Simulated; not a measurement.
**B2PLYP/6-31G(d) (spherical functions) run of C5H12S (3-Methyl-1-butanethiol)**

What is the electronic atomisation energy of C5H12S (3-Methyl-1-butanethiol) at B2PLYP/6-31G* (spherical functions)? 

The results are computed with an electronic-structure code.

31 further runs of the same task are left out: 31 set aside as unsound or not needed. Runs told in other sessions of the task aren't counted.

## (1) The structure to begin with

C5H12S: 18 atoms, total charge 0, spin state singlet. As SMILES, `CC(C)CCS`. Geometry: relaxed at PBE0-D4/def2-TZVP. This is one conformer, not always the lowest.

Some bond lengths: C1–C2 1.521 Å, C2–C3 1.521 Å, C2–C4 1.525 Å, C4–C5 1.519 Å, C5–S6 1.814 Å, C1–H7 1.093 Å, C1–H8 1.095 Å, C1–H9 1.093 Å, C2–H10 1.096 Å, C3–H11 1.093 Å, C3–H12 1.092 Å, C3–H13 1.095 Å, C4–H14 1.099 Å, C4–H15 1.096 Å, C5–H16 1.091 Å, C5–H17 1.092 Å. Some angles: C1–C2–C3 110.8°, C1–C2–C4 109.9°, C3–C2–C4 112.1°, C2–C4–C5 116.2°, C4–C5–S6 115.2°, C1–C2–H10 108.3°, C3–C2–H10 108.0°, C4–C2–H10 107.5°, C2–C1–H7 111.2°, C2–C1–H8 110.9°.

## (2) A single-point energy at B2PLYP/6-31G(d) (spherical functions)

Input file input.yaml:

```yaml
crystal:
  periodic: [false, false, false]
  atoms:
    - symbol: C
      position_ang: [0.561390, -0.683430, 1.839870]
    - symbol: C
      position_ang: [-0.177310, -0.098980, 0.645160]
    - symbol: C
      position_ang: [-1.360740, -0.974080, 0.260000]
    - symbol: C
      position_ang: [0.790510, 0.102070, -0.516320]
    - symbol: C
      position_ang: [0.211800, 0.740710, -1.767020]
    - symbol: S
      position_ang: [-0.522930, 2.381780, -1.526760]
    - symbol: H
      position_ang: [-0.102530, -0.789750, 2.701290]
    - symbol: H
      position_ang: [0.961460, -1.675480, 1.605660]
    - symbol: H
      position_ang: [1.400210, -0.049490, 2.139550]
    - symbol: H
      position_ang: [-0.563890, 0.886970, 0.927390]
    - symbol: H
      position_ang: [-2.012760, -1.144440, 1.120120]
    - symbol: H
      position_ang: [-1.971030, -0.519080, -0.523210]
    - symbol: H
      position_ang: [-1.023260, -1.952410, -0.098940]
    - symbol: H
      position_ang: [1.208140, -0.873100, -0.802800]
    - symbol: H
      position_ang: [1.638410, 0.705870, -0.172380]
    - symbol: H
      position_ang: [0.970930, 0.807300, -2.548080]
    - symbol: H
      position_ang: [-0.604750, 0.140230, -2.174440]
    - symbol: H
      position_ang: [0.596370, 2.995330, -1.109050]
basis:
  gaussian: {orbitals: 6-31G_st_-spherical.json}
hamiltonian: {xc: {name: B2PLYP}}
correlation: {frozen_orbitals: {C: 1, H: 0, S: 5}}
accuracy: high
output: {orbitals: {seedname: orbitals}}
```

The basis set 6-31G* is read from a file made from the Basis Set Exchange's data (not shown).

Started as:

```sh
dft run input.yaml --threads 1 --pin off --max-ram 3480MiB --events-out events.jsonl --progress --plain --runs-dir runs
```

Log:

```text
Warning: RAYON_NUM_THREADS=1 ignored (pool sized by the plan → 1); use --threads N
Functional definition: B2PLYP
  name "B2PLYP"
  parameter a = 0.53
  parameter c = 0.27
  exchange = (1 - a)*b88_x + a*exact_x
  correlation = (1 - c)*lyp_c + c*(mp2_os + mp2_ss)
2893 factors; integrals over basis functions are off by at most 4.0e-9 eV
mean field evaluation 1: about -16193.2592 eV, gradient 4.2e1 eV
mean field evaluation 2: about -16193.2512 eV, gradient 4.2e1 eV
mean field evaluation 4: about -16197.7087 eV, gradient 3.0e0 eV
mean field evaluation 8: about -16197.7321 eV, gradient 4.8e-2 eV
mean field evaluation 16: about -16197.7321 eV, gradient 6.1e-6 eV
mean field -16197.73208739 eV, -595.2556749944 hartree, gradient 7.1e-8 eV, S^2 0.000000; 0 other end points of the search recorded, 0 dependent functions left out
10 core orbitals not correlated: weight in the atoms' cores, before any rotation towards them, 1.000 or more for the frozen orbitals, at most 0.000 for the correlated occupied ones
reference -16197.73211517 eV, -595.2556760153 hartree; 19, 19 occupied and 83, 83 virtual orbitals, 2893 factors
second order -25.77375990 eV of doubles, -0.00000000 eV of singles
Total energy: -16204.69103034 eV, -595.5114114310 hartree
```

Wall time 26 s (1 thread of Arm Neoverse V1, shared host); peak memory 0.52 GiB.

## (3) The C atom, same level

Input file job.yaml:

```yaml
crystal:
  periodic: [false, false, false]
  atoms:
    - {symbol: C, position_ang: [0.000000, 0.000000, 0.000000]}
basis:
  gaussian: {orbitals: 6-31G_st_-spherical.json}
total_charge: 0
magnetization: {spin_polarized: true, initial_magnetization: 2}
hamiltonian: {xc: {name: B2PLYP}}
correlation: {frozen_orbitals: {C: 1}}
accuracy: high
```

The basis set 6-31G* is read from a file made from the Basis Set Exchange's data (not shown).

Run the same way, it converges to -37.80871 Eh (log not shown).

## (4) The H atom at the same level

Input file in.yaml:

```yaml
crystal:
  periodic: [false, false, false]
  atoms:
    - {symbol: H, position_ang: [0.000000, 0.000000, 0.000000]}
basis:
  gaussian:
    orbitals: "6-31G*"
magnetization:
  spin_polarized: true
  initial_magnetization: 1
hamiltonian:
  xc: {name: B2PLYP}
correlation:
  frozen_orbitals: {H: 0}
accuracy: high
```

Started as:

```sh
dft run in.yaml --threads 1 --pin off --max-ram 3480MiB --events-out events.jsonl --progress --plain --runs-dir runs
```

Log:

```text
Warning: RAYON_NUM_THREADS=1 ignored (pool sized by the plan → 1); use --threads N
Functional definition: B2PLYP
  name "B2PLYP"
  parameter a = 0.53
  parameter c = 0.27
  exchange = (1 - a)*b88_x + a*exact_x
  correlation = (1 - c)*lyp_c + c*(mp2_os + mp2_ss)
3 factors; integrals over basis functions are off by at most 5.4e-10 eV
mean field evaluation 1: about -13.5158 eV, gradient 8.3e-1 eV
mean field evaluation 2: about -13.5155 eV, gradient 8.2e-1 eV
mean field evaluation 4: about -13.5218 eV, gradient 8.4e-6 eV
mean field evaluation 8: about -13.5218 eV, gradient 8.9e-9 eV
mean field -13.52181500 eV, -0.4969175357 hartree, gradient 4.6e-8 eV, S^2 0.750000; 0 other end points of the search recorded, 0 dependent functions left out
reference -13.52182647 eV, -0.4969179572 hartree; 1, 0 occupied and 1, 2 virtual orbitals, 3 factors
second order 0.00000000 eV of doubles, -0.00000000 eV of singles
Total energy: -13.52182647 eV, -0.4969179572 hartree
```

Run time: 0.12 s. Hardware: 1 thread of Arm Neoverse V1, shared host.

## (5) The S atom

Input file job.yaml:

```yaml
crystal:
  periodic: [false, false, false]
  atoms:
    - symbol: S
      position_ang: [0.000000, 0.000000, 0.000000]
basis:
  gaussian:
    orbitals: 6-31G_st_-spherical.json
total_charge: 0
magnetization:
  spin_polarized: true
  initial_magnetization: 2
hamiltonian:
  xc: {name: B2PLYP}
correlation:
  frozen_orbitals: {S: 5}
accuracy: high
```

The basis set 6-31G* is read from a file made from the Basis Set Exchange's data (not shown).

Started as:

```sh
dft run job.yaml --threads 1 --pin off --max-ram 3480MiB --events-out events.jsonl --progress --plain --runs-dir runs
```

Log:

```text
Warning: RAYON_NUM_THREADS=1 ignored (pool sized by the plan → 1); use --threads N
Functional definition: B2PLYP
  name "B2PLYP"
  parameter a = 0.53
  parameter c = 0.27
  exchange = (1 - a)*b88_x + a*exact_x
  correlation = (1 - c)*lyp_c + c*(mp2_os + mp2_ss)
140 factors; integrals over basis functions are off by at most 2.9e-9 eV
mean field evaluation 1: about -10827.9814 eV, gradient 2.9e0 eV
mean field evaluation 2: about -10827.9817 eV, gradient 2.9e0 eV
mean field evaluation 4: about -10828.0501 eV, gradient 1.3e-1 eV
mean field evaluation 8: about -10828.0504 eV, gradient 5.8e-4 eV
mean field evaluation 16: about -10828.0504 eV, gradient 6.8e-9 eV
mean field -10828.05039277 eV, -397.9235124180 hartree, gradient 6.8e-9 eV, S^2 2.003241; 0 other end points of the search recorded, 0 dependent functions left out
5 core orbitals not correlated: weight in the atoms' cores, before any rotation towards them, 1.000 or more for the frozen orbitals, at most 0.000 for the correlated occupied ones
reference -10828.05040702 eV, -397.9235129416 hartree; 4, 2 occupied and 9, 11 virtual orbitals, 140 factors
second order -2.54655486 eV of doubles, -0.00000000 eV of singles
Total energy: -10828.73797683 eV, -397.9487806662 hartree
```

Wall time 0.6 s (1 thread of Arm Neoverse V1, shared host).

## (6) What came out

Level: B2PLYP/6-31G* (spherical functions), 10 core orbitals frozen.

```
                                     quantity          value
                       molecule: total energy  -595.51141 Eh
  molecule: HOMO energy (SCF part's orbitals)       -7.68 eV
  molecule: LUMO energy (SCF part's orbitals)        2.52 eV
molecule: HOMO–LUMO gap (SCF part's orbitals)       10.21 eV
                         C atom: total energy   -37.80871 Eh
                                 C atom: ⟨S²⟩          2.003
                         H atom: total energy    -0.49692 Eh
                                 H atom: ⟨S²⟩          0.750
                         S atom: total energy  -397.94878 Eh
                                 S atom: ⟨S²⟩          2.003
                electronic atomisation energy      69.554 eV
```

In words: Taking the molecule apart into free atoms costs 69.55 eV (1604 kcal/mol), before zero-point energy and without spin-orbit coupling.
